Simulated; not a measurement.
# Hf2SnTe6: further runs on a relaxed guess, part 2 of 3

The task, for Hf2SnTe6: get its elastic tensor and repeat the electronic structure at other levels of theory.

DFT PBE, scalar-relativistic, plane waves, PAW.

## 3. Level of theory: r2SCAN

File input.yaml:

```yaml
crystal:
  lattice:
    - [3.5297853848, 2.0379225254, 7.0994193048]
    - [-3.5297853848, 2.0379225254, 7.0994193048]
    - [0.0, -4.0758451009, 7.0994192904]
  atoms:
    - { symbol: Hf, position: [0.333356, 0.333356, 0.333356] }
    - { symbol: Hf, position: [0.666644, 0.666644, 0.666644] }
    - { symbol: Sn, position: [0.0, 0.0, 0.0] }
    - { symbol: Te, position: [0.268854, 0.564655, 0.916516] }
    - { symbol: Te, position: [0.564655, 0.916516, 0.268854] }
    - { symbol: Te, position: [0.916516, 0.268854, 0.564655] }
    - { symbol: Te, position: [0.083484, 0.731146, 0.435345] }
    - { symbol: Te, position: [0.435345, 0.083484, 0.731146] }
    - { symbol: Te, position: [0.731146, 0.435345, 0.083484] }
basis:
  ecutwfc: 500
kpoints:
  mp_grid: { grid: [6, 6, 6] }
  band_path:
    path:
      - [[0.0, 0.0, 0.0], [-0.5, -0.5, -0.5], [-0.5, -0.22160031, -0.77839969]]
      - [[-0.22160031, 0.22160031, -0.5], [0.0, 0.0, -0.5], [0.0, 0.0, 0.0], [0.0, 0.36080016, -0.36080016]]
      - [[-0.36080016, 0.0, -0.63919984], [-0.5, 0.0, -0.5], [0.0, 0.0, 0.0]]
    npoints: 14
hamiltonian:
  xc: r2scan
scf:
  occupations: { method: gaussian, width: 0.1 }
  n_extra_bands: 22
output:
  forces: true
  stress: true
  eigenvalues: true
  populations: true
  dos: { projected: true, de: 0.02, nscf_kmesh: { grid: [8, 8, 8] } }
  bader: true
  write_density: true
  write_potential: true
  elf: true
  volumetric_format: npy
```

Command:

```sh
$ dft run input.yaml --threads 4 --pin off --max-ram 8192MiB --backend cpu --events-out ev --progress --plain --runs-dir out
```

Output:

```text
Warning: RAYON_NUM_THREADS=4 ignored (pool sized by the plan → 4); use --threads N
scf.n_extra_bands = 22 over 81 filled bands (N_el = 162.0): the run solves 103 bands
Engine: dft, x86_64-unknown-linux-gnu
Pseudopotentials: kind: paw
Pseudopotential: Hf, paw, valence charge 26, recommended cutoff 500 eV (meta_gga), Hf.paw
Pseudopotential: Sn, paw, valence charge 14, recommended cutoff 500 eV (meta_gga), Sn.paw
Pseudopotential: Te, paw, valence charge 16, recommended cutoff 500 eV (meta_gga), Te.paw
Functional definition: r2SCAN
  parameter k0 = 0.174
  parameter k1 = 0.065
  parameter a1 = 4.9479
  exchange = r2scan_x(k0 = k0, k1 = k1, a1 = a1)
  correlation = r2scan_c
Crystal: 9 atoms, lattice volume = 306.415 Å³
Basis set: ecut = 500 eV, 7789 PW (Γ), exchange–correlation on 240×240×240 points (64 copies of the dense FFT grid, shifted against one another)
Bands: 103, of which v1, the nominal top of the filled ones, is band 81 counted from 1 (80 counted from 0)
Symmetry: 6 space group operations
Space group: R-3 (ITA 148), of the structure as read, at distance tolerance 6.7e-5 Å
k-points: 40 of 216
Non-local potential: Hf, projectors of the file, l = 0: 3, l = 1: 2, l = 2: 2, l = 3: 3
Non-local potential: Sn, projectors of the file, l = 0: 2, l = 1: 2, l = 2: 2, l = 3: 2
Non-local potential: Te, projectors of the file, l = 0: 2, l = 1: 2, l = 2: 2, l = 3: 2
PAW form: soft (Blöchl's): semilocal exchange-correlation on the pseudo side does not see the compensation charge
PAW frozen core: Hf, regenerated for the run's functional (the file was generated under x = pbe(κ = 0.804, μ = 0.2195149727645171), c = pbe(β = 0.06672455060314922))
PAW frozen core: Sn, regenerated for the run's functional (the file was generated under x = pbe(κ = 0.804, μ = 0.2195149727645171), c = pbe(β = 0.06672455060314922))
PAW frozen core: Te, regenerated for the run's functional (the file was generated under x = pbe(κ = 0.804, μ = 0.2195149727645171), c = pbe(β = 0.06672455060314922))
PAW one-centre angular grid: Hf, 974 points (default); XC on 160 Gauss nodes
PAW one-centre angular grid: Sn, 590 points (default); XC on 249 of its mesh's 2787 points in the sphere
PAW one-centre angular grid: Te, 590 points (default); XC on 160 Gauss nodes
Initial density: superposition of atomic densities (neutral atoms: chi_scale 0, normalization atom), corrected by the library's trained network
Initial wavefunctions: pseudopotential atomic-orbital guess
Functional: x = r2scan, c = r2scan; τ floored in thin density (d = 2e-4 eV/Å³)
SCF iter   1: F=—  HF=-79479.601404 eV  |F-HF|=—  |Δ(HF+E_count)|=         —  Δρ=5.35e-3  dr2=1.69e-1  dr2_τ=8.09e-2  ethr=1.77e-3  ⟨swp⟩=5.5  Hψ=15009  notcnv=0  defer=214
preconditioner: auto → LDOS  [metal: Δε(μ)=0.021 eV  Ē_g=12.165 eV  σ=0.100 eV  W_gap=0.12  n_scr=70 (ndim 8)  ℏωp=18.5 eV  f_vac=0.099  D(μ)=4.87/eV (n_scr^D=20)  β→1.0]
SCF iter   2: F=—  HF=-79479.693562 eV  |F-HF|=—  |Δ(HF+E_count)|=   9.22e-2  Δρ=4.17e-3  dr2=5.46e-2  dr2_τ=4.57e-3  ethr=1.04e-4  ⟨swp⟩=3.0  Hψ=8744  notcnv=0  defer=567
SCF iter   3: F=—  HF=-79479.623513 eV  |F-HF|=—  |Δ(HF+E_count)|=   7.00e-2  Δρ=1.46e-3  dr2=8.62e-3  dr2_τ=9.43e-4  ethr=3.37e-5  ⟨swp⟩=2.0  Hψ=7047  notcnv=0  defer=567
SCF iter   4: F=—  HF=-79479.623424 eV  |F-HF|=—  |Δ(HF+E_count)|=   8.88e-5  Δρ=7.06e-4  dr2=2.44e-3  dr2_τ=9.88e-5  ethr=5.32e-6  ⟨swp⟩=2.0  Hψ=5272  notcnv=0  defer=567
SCF iter   5: F=—  HF=-79479.623166 eV  |F-HF|=—  |Δ(HF+E_count)|=   2.58e-4  Δρ=3.10e-4  dr2=6.72e-4  dr2_τ=1.05e-5  ethr=1.50e-6  ⟨swp⟩=2.8  Hψ=6638  notcnv=0  defer=567
SCF iter   6: F=—  HF=-79479.623059 eV  |F-HF|=—  |Δ(HF+E_count)|=   1.06e-4  Δρ=1.10e-4  dr2=6.92e-5  dr2_τ=1.09e-6  ethr=4.15e-7  ⟨swp⟩=2.0  Hψ=6232  notcnv=0  defer=567
SCF iter   7: F=—  HF=-79479.623048 eV  |F-HF|=—  |Δ(HF+E_count)|=   1.15e-5  Δρ=2.69e-5  dr2=1.65e-6  dr2_τ=4.64e-8  ethr=4.27e-8  ⟨swp⟩=2.0  Hψ=5828  notcnv=0  defer=567
SCF iter   8: F=—  HF=-79479.623048 eV  |F-HF|=—  |Δ(HF+E_count)|=   4.07e-7  Δρ=7.13e-6  dr2=2.13e-7  dr2_τ=8.13e-9  ethr=1.02e-9  ⟨swp⟩=2.0  Hψ=6743  notcnv=0  defer=567
SCF iter   9: F=-79479.623048 eV  HF=-79479.623048 eV  |F-HF|=6.30e-9  |Δ(HF+E_count)|=   2.84e-8  Δρ=2.29e-6  dr2=2.07e-8  dr2_τ=8.28e-10  ethr=6.17e-11  ⟨swp⟩=17.1  Hψ=33772  notcnv=0
SCF 1 converged in 9 iterations: F = -79479.623048 eV  dr2 = 2.07e-8
NSCF: frozen V_eff on 101 k-points
NSCF: frozen V_eff on 90 k-points
SCF converged after 9 iterations
Free energy (F): -79479.623048 eV
Harris-Foulkes:  -79479.623048 eV  (|F-HF|=6.30e-9)
Internal energy: -79479.597428 eV  (E = F + TS)
E sigma→0 (E₀):  -79479.610238 eV
Entropy (-TS):   -0.025620 eV (-2.847 meV/atom)
Fermi energy:    8.459033 eV
--- Per-component energies (eV) ---
  E_band       = -2288.732054
  E_kinetic    = 2104.899732
  E_local      = -26015.223619  (includes V_loc(G=0)·N_el)
  E_nonlocal   = -4391.715681
  E_hartree    = 13578.931073
  E_xc         = -1628.301751
  E_vxc        = -1354.105005  (∫ρ·V_xc dr)
  E_paw        = -46181.023915  (= ΣΔE_a)
  E_vpaw       = 133.832603  (= ΣTr[D̂ρ^β])
  E_aug_tail   = -0.000231  (compensation charges beyond the density's cutoff)
  E_vtau       = 75.725784  (kinetic-family band-sum trace: ∫τ·v_τ [+ j·A + Jᵃ·Aᵃ] dr)
  E_ewald      = -16950.250532
  E_core_change = 3.087496  (= ΣΔE_core)
  E_smearing   = -0.025620  (= −TS)
  E_closure    = 0.000000  (closes the sum)
  Σ components = -79479.623048   (vs F -79479.623048, Δ=0.00e0)
--- Forces (eV/Å), atoms counted from 1 ---
  atom   1  Hf    -0.00000000     0.00000000    -0.00207186
  atom   2  Hf    -0.00000000    -0.00000000     0.00207186
  atom   3  Sn     0.00000000    -0.00000000     0.00000000
  atom   4  Te    -0.14663319    -0.00422902     0.16745833
  atom   5  Te     0.06965415     0.12910258     0.16745833
  atom   6  Te     0.07697904    -0.12487356     0.16745833
  atom   7  Te    -0.07697904     0.12487356    -0.16745833
  atom   8  Te    -0.06965415    -0.12910258    -0.16745833
  atom   9  Te     0.14663319     0.00422902    -0.16745833
  max |Σ_I F_I| component: 2.78e-17 eV/Å
--- Stress (GPa, compression-positive) ---
       -0.631364      -0.000000      -0.000000
        0.000000      -0.631364       0.000000
        0.000000       0.000000      -0.928120
  P = ⅓ Tr σ = -0.7303 GPa (-7.303 kbar)
--- Band table (eV; the first three rows and the last of 40) ---
  k-point 0: bands = ["-55.9947", "-55.9939", "-28.4599", "-28.4599", "-28.4591", "-28.4587", "-28.4587", "-28.4573", "-28.4403", "-28.4401", "-28.4401", "-28.4400", "-28.4400", "-28.4396", "-28.4177", "-28.4177", "-28.4176", "-28.4173", "-28.4170", "-28.4170", "-28.3897", "-28.3874", "-28.3874", "-28.3854", "-28.3854", "-28.3842", "-28.3663", "-28.3648", "-28.3648", "-28.3647", "-28.3628", "-28.3628", "-23.9790", "-23.9790", "-23.9515", "-23.9515", "-23.9143", "-23.8990", "-13.7244", "-13.7244", "-13.6948", "-13.6948", "-13.6741", "-4.4528", "-4.4456", "-4.4454", "-4.4390", "-4.4228", "-4.4228", "-4.4228", "-4.4215", "-4.4215", "-4.4169", "-4.4169", "-4.4141", "-4.4141", "-4.4109", "-3.6989", "-2.3418", "-2.0710", "-2.0710", "-1.8879", "-1.8879", "1.5148", "4.2901", "4.3186", "4.5825", "4.5825", "5.3713", "5.3713", "5.6281", "5.8102", "6.5173", "6.5173", "6.5600", "6.5600", "7.8556", "7.8556", "8.4676", "8.7233", "8.8095", "8.8095", "10.4780", "10.4780", "10.5817", "10.7355", "10.8985", "10.8985", "11.7782", "11.7782", "12.1304", "12.9839", "12.9839", "13.7302", "13.8281", "13.8281", "13.9127", "14.5568", "14.5568", "15.4173", "15.4247", "15.9429", "15.9429"]
  k-point 1: bands = ["-55.9946", "-55.9939", "-28.4600", "-28.4598", "-28.4591", "-28.4589", "-28.4587", "-28.4573", "-28.4405", "-28.4401", "-28.4401", "-28.4400", "-28.4398", "-28.4396", "-28.4178", "-28.4177", "-28.4174", "-28.4173", "-28.4170", "-28.4170", "-28.3896", "-28.3877", "-28.3876", "-28.3853", "-28.3852", "-28.3842", "-28.3661", "-28.3649", "-28.3648", "-28.3646", "-28.3629", "-28.3629", "-23.9797", "-23.9776", "-23.9528", "-23.9508", "-23.9134", "-23.8999", "-13.7244", "-13.7244", "-13.6948", "-13.6948", "-13.6741", "-4.4524", "-4.4460", "-4.4450", "-4.4393", "-4.4251", "-4.4248", "-4.4222", "-4.4204", "-4.4195", "-4.4169", "-4.4168", "-4.4143", "-4.4140", "-4.4112", "-3.6016", "-2.3183", "-2.1633", "-2.0814", "-1.9825", "-1.9136", "1.5553", "4.1700", "4.3129", "4.5842", "5.0446", "5.0886", "5.6609", "5.9018", "6.1000", "6.3655", "6.4567", "6.5386", "6.7256", "7.5745", "7.6277", "7.9297", "8.3926", "8.6534", "9.1638", "10.3263", "10.4141", "10.5578", "10.8500", "10.9159", "11.1020", "11.8751", "12.0187", "12.3145", "12.7532", "12.9605", "13.4237", "13.6460", "13.8956", "14.2111", "14.5059", "14.9188", "15.4524", "15.6804", "15.7783", "16.1599"]
  k-point 2: bands = ["-55.9945", "-55.9941", "-28.4601", "-28.4598", "-28.4591", "-28.4588", "-28.4586", "-28.4574", "-28.4406", "-28.4402", "-28.4402", "-28.4401", "-28.4395", "-28.4395", "-28.4180", "-28.4176", "-28.4173", "-28.4172", "-28.4171", "-28.4170", "-28.3893", "-28.3880", "-28.3877", "-28.3853", "-28.3852", "-28.3839", "-28.3658", "-28.3651", "-28.3649", "-28.3643", "-28.3632", "-28.3629", "-23.9810", "-23.9745", "-23.9560", "-23.9496", "-23.9110", "-23.9022", "-13.7245", "-13.7244", "-13.6948", "-13.6948", "-13.6740", "-4.4511", "-4.4471", "-4.4439", "-4.4403", "-4.4273", "-4.4272", "-4.4219", "-4.4191", "-4.4171", "-4.4170", "-4.4165", "-4.4148", "-4.4139", "-4.4120", "-3.3249", "-2.4712", "-2.2549", "-2.1571", "-2.0740", "-1.9826", "1.6499", "4.2031", "4.4944", "4.6065", "4.9615", "5.7659", "5.8909", "6.0777", "6.1164", "6.2747", "6.6755", "6.7041", "6.8223", "6.9734", "7.2618", "7.6125", "8.1756", "8.3638", "8.9171", "10.0037", "10.2087", "10.6762", "10.9207", "11.1444", "11.2746", "11.9898", "12.0718", "12.4962", "12.7989", "12.9856", "13.1048", "13.4116", "13.8873", "14.1842", "14.6833", "15.2593", "15.4693", "15.6663", "15.9080", "16.2027"]
  k-point 39: bands = ["-55.9947", "-55.9939", "-28.4596", "-28.4596", "-28.4590", "-28.4590", "-28.4588", "-28.4576", "-28.4402", "-28.4401", "-28.4401", "-28.4400", "-28.4400", "-28.4397", "-28.4177", "-28.4176", "-28.4176", "-28.4172", "-28.4171", "-28.4171", "-28.3893", "-28.3877", "-28.3877", "-28.3851", "-28.3851", "-28.3846", "-28.3660", "-28.3649", "-28.3648", "-28.3648", "-28.3629", "-28.3629", "-23.9790", "-23.9790", "-23.9515", "-23.9515", "-23.9143", "-23.8990", "-13.7244", "-13.7244", "-13.6948", "-13.6948", "-13.6741", "-4.4532", "-4.4456", "-4.4453", "-4.4390", "-4.4233", "-4.4229", "-4.4229", "-4.4215", "-4.4215", "-4.4169", "-4.4169", "-4.4141", "-4.4141", "-4.4109", "-3.5279", "-2.6448", "-2.0517", "-2.0517", "-1.9115", "-1.9115", "1.6378", "4.2131", "4.7007", "4.7007", "5.2076", "5.5231", "5.5231", "5.7026", "6.0203", "6.3766", "6.3766", "6.3952", "6.3952", "6.6430", "7.6920", "7.6920", "8.5349", "8.7259", "8.7259", "10.5287", "10.5287", "10.5326", "10.9945", "10.9945", "11.2162", "11.8694", "11.8694", "12.2738", "13.0683", "13.0683", "13.3083", "13.6165", "13.6165", "14.4728", "15.2440", "15.2440", "15.8272", "16.2485", "16.2848", "16.2848"]
--- Löwdin populations: 9 sites ---
  site symbol       q [e]
     0     Hf     25.4315
     1     Hf     25.4315
     2     Sn     13.6963
     3     Te     16.1635
     4     Te     16.1635
     5     Te     16.1635
     6     Te     16.1635
     7     Te     16.1635
     8     Te     16.1635
  spilling = 0.002837 (of n_electrons = 162.000000)
--- Bader charges: 9 sites ---
  site symbol  charge [e]  shift [e]
     0     Hf      1.8259     0.0005
     1     Hf      1.8259     0.0005
     2     Sn      0.8237     0.0000
     3     Te     -0.7459     0.0002
     4     Te     -0.7459     0.0002
     5     Te     -0.7459     0.0002
     6     Te     -0.7459     0.0002
     7     Te     -0.7459     0.0002
     8     Te     -0.7459     0.0002
  estimated error of the sums over rays = 6.1e-4 e
```

Run time: 79 s. Hardware: 4 threads of AMD EPYC 9R45 (Zen 5), shared host; peak memory 3.4 GiB.

By site:

```
atom  Löwdin electrons  Bader charge (e)  Bader volume (Å³)
 Hf1             25.43             +1.83               15.1
 Hf2             25.43             +1.83               15.1
 Sn3             13.70             +0.82               22.5
 Te4             16.16             -0.75               42.3
 Te5             16.16             -0.75               42.3
 Te6             16.16             -0.75               42.3
 Te7             16.16             -0.75               42.3
 Te8             16.16             -0.75               42.3
 Te9             16.16             -0.75               42.3
```

The Löwdin counts miss 0.46 of the 162 electrons, which the atomic orbitals do not span, so they are no charges.

bands.tsv at the labelled points (eV, zero at the Fermi level; the bands nearest the Fermi level):

| point | band 78 | band 79 | band 80 | band 81 | band 82 | band 83 | band 84 | band 85 |
| --- | --- | --- | --- | --- | --- | --- | --- | --- |
| Γ | -0.60 | 0.01 | 0.26 | 0.35 | 0.35 | 2.02 | 2.02 | 2.12 |
| T | -0.77 | -0.77 | 0.08 | 0.27 | 0.27 | 2.07 | 2.07 | 2.07 |
| H2 | -1.02 | -0.75 | -0.65 | -0.55 | -0.12 | 1.53 | 1.62 | 2.19 |
| H0 | -1.02 | -0.75 | -0.65 | -0.55 | -0.12 | 1.53 | 1.62 | 2.19 |
| L | -1.10 | -0.97 | -0.48 | -0.21 | 0.02 | 1.53 | 1.56 | 2.26 |
| Γ | -0.60 | 0.01 | 0.26 | 0.35 | 0.35 | 2.02 | 2.02 | 2.12 |
| S0 | -0.94 | -0.81 | -0.58 | -0.57 | -0.22 | 1.47 | 1.64 | 2.20 |
| S2 | -0.94 | -0.81 | -0.58 | -0.57 | -0.22 | 1.47 | 1.64 | 2.20 |
| F | -1.26 | -1.13 | -0.78 | -0.20 | -0.09 | 1.66 | 1.84 | 2.15 |
| Γ | -0.60 | 0.01 | 0.26 | 0.35 | 0.35 | 2.02 | 2.02 | 2.12 |

Counts of states by energy window (eV from the Fermi level), total and by projection:

```
from  to  total  Hf 5d  Sn 5p  Te 5p
  -6  -5   0.00   0.00   0.00   0.00
  -5  -4   1.94   0.17   0.05   1.29
  -4  -3   6.95   0.69   0.81   4.73
  -3  -2   9.56   1.96   0.44   6.74
  -2  -1   8.93   1.35   0.31   6.81
  -1   0   6.58   0.60   0.05   5.58
   0   1   2.04   0.38   0.02   1.27
   1   2   3.61   2.66   0.04   0.67
   2   3   8.09   5.99   0.18   1.36
   3   4   6.06   1.06   2.31   1.70
   4   5   6.89   2.58   0.66   2.37
   5   6   4.19   0.77   0.26   0.99
```

A further 128 or so states lie below the table's range.

The maps below are laid out on this run's own conventional cell (a, b, c = 7.060, 7.060, 21.298 Å).

Density in a lattice plane of the grid's cell (edges 7.06 and 21.30 Å, at 0.000 of the third edge), which holds Hf and Sn and Te.

Ten even steps from '0' (0.01 e/Å³) to '9' (20.78 e/Å³):
```
00000000
00000400
00000000
00000000
00240000
20000000
90000000
00000210
00000000
00000000
00000000
00120000
90000000
20000000
00000420
00000000
00000000
00040000
00000000
80000000
```
Columns run along the first of these edges and rows up along the second, over one cell in 8 and 20 even steps from the bottom left corner. Atoms in the plane (fractional): Hf at (1.00, 0.67), Hf at (0.00, 0.33), Sn at (0.00, 0.00), Te at (0.33, 0.75), Te at (0.31, 0.42), Te at (0.35, 0.08), Te at (0.65, 0.92), Te at (0.69, 0.58), Te at (0.67, 0.25).

ELF in the same plane.

Ten even steps from ' ' (0.00) to '@' (0.83):
```
----  ..##--**++
      ..**  ++++
        --@@%%..
  ++%%%%**      
  %%..  ##  ..::
%%--##**++    ..
@@--....::**##==
  ::..  ##..--##
        %%******
    --==  ==--  
  ******%%      
  ##--..##  ..::
@@==##**::....--
%%..    ++**##--
  ::..  ##  ..%%
        **%%%%++
  ..%%@@--      
  ++++  **..    
--++**--##..  --
  --::==--==::--
```
Columns run along the first of these edges and rows up along the second, over one cell in 8 and 20 even steps from the bottom left corner. Atoms in the plane (fractional): Hf at (1.00, 0.67), Hf at (0.00, 0.33), Sn at (0.00, 0.00), Te at (0.33, 0.75), Te at (0.31, 0.42), Te at (0.35, 0.08), Te at (0.65, 0.92), Te at (0.69, 0.58), Te at (0.67, 0.25).

Both are smooth fields of the valence electrons: close to the nuclei they are not physical.

The highest ELF values outside the cores: 0.81 beside Te, off the lines to its neighbours, 1.4 Å from Te; 0.75 on the Te–Hf line, 1.3 Å from Te; 0.67 on the Te–Sn line, 1.3 Å from Te.

(Continued in part 3 of 3.)
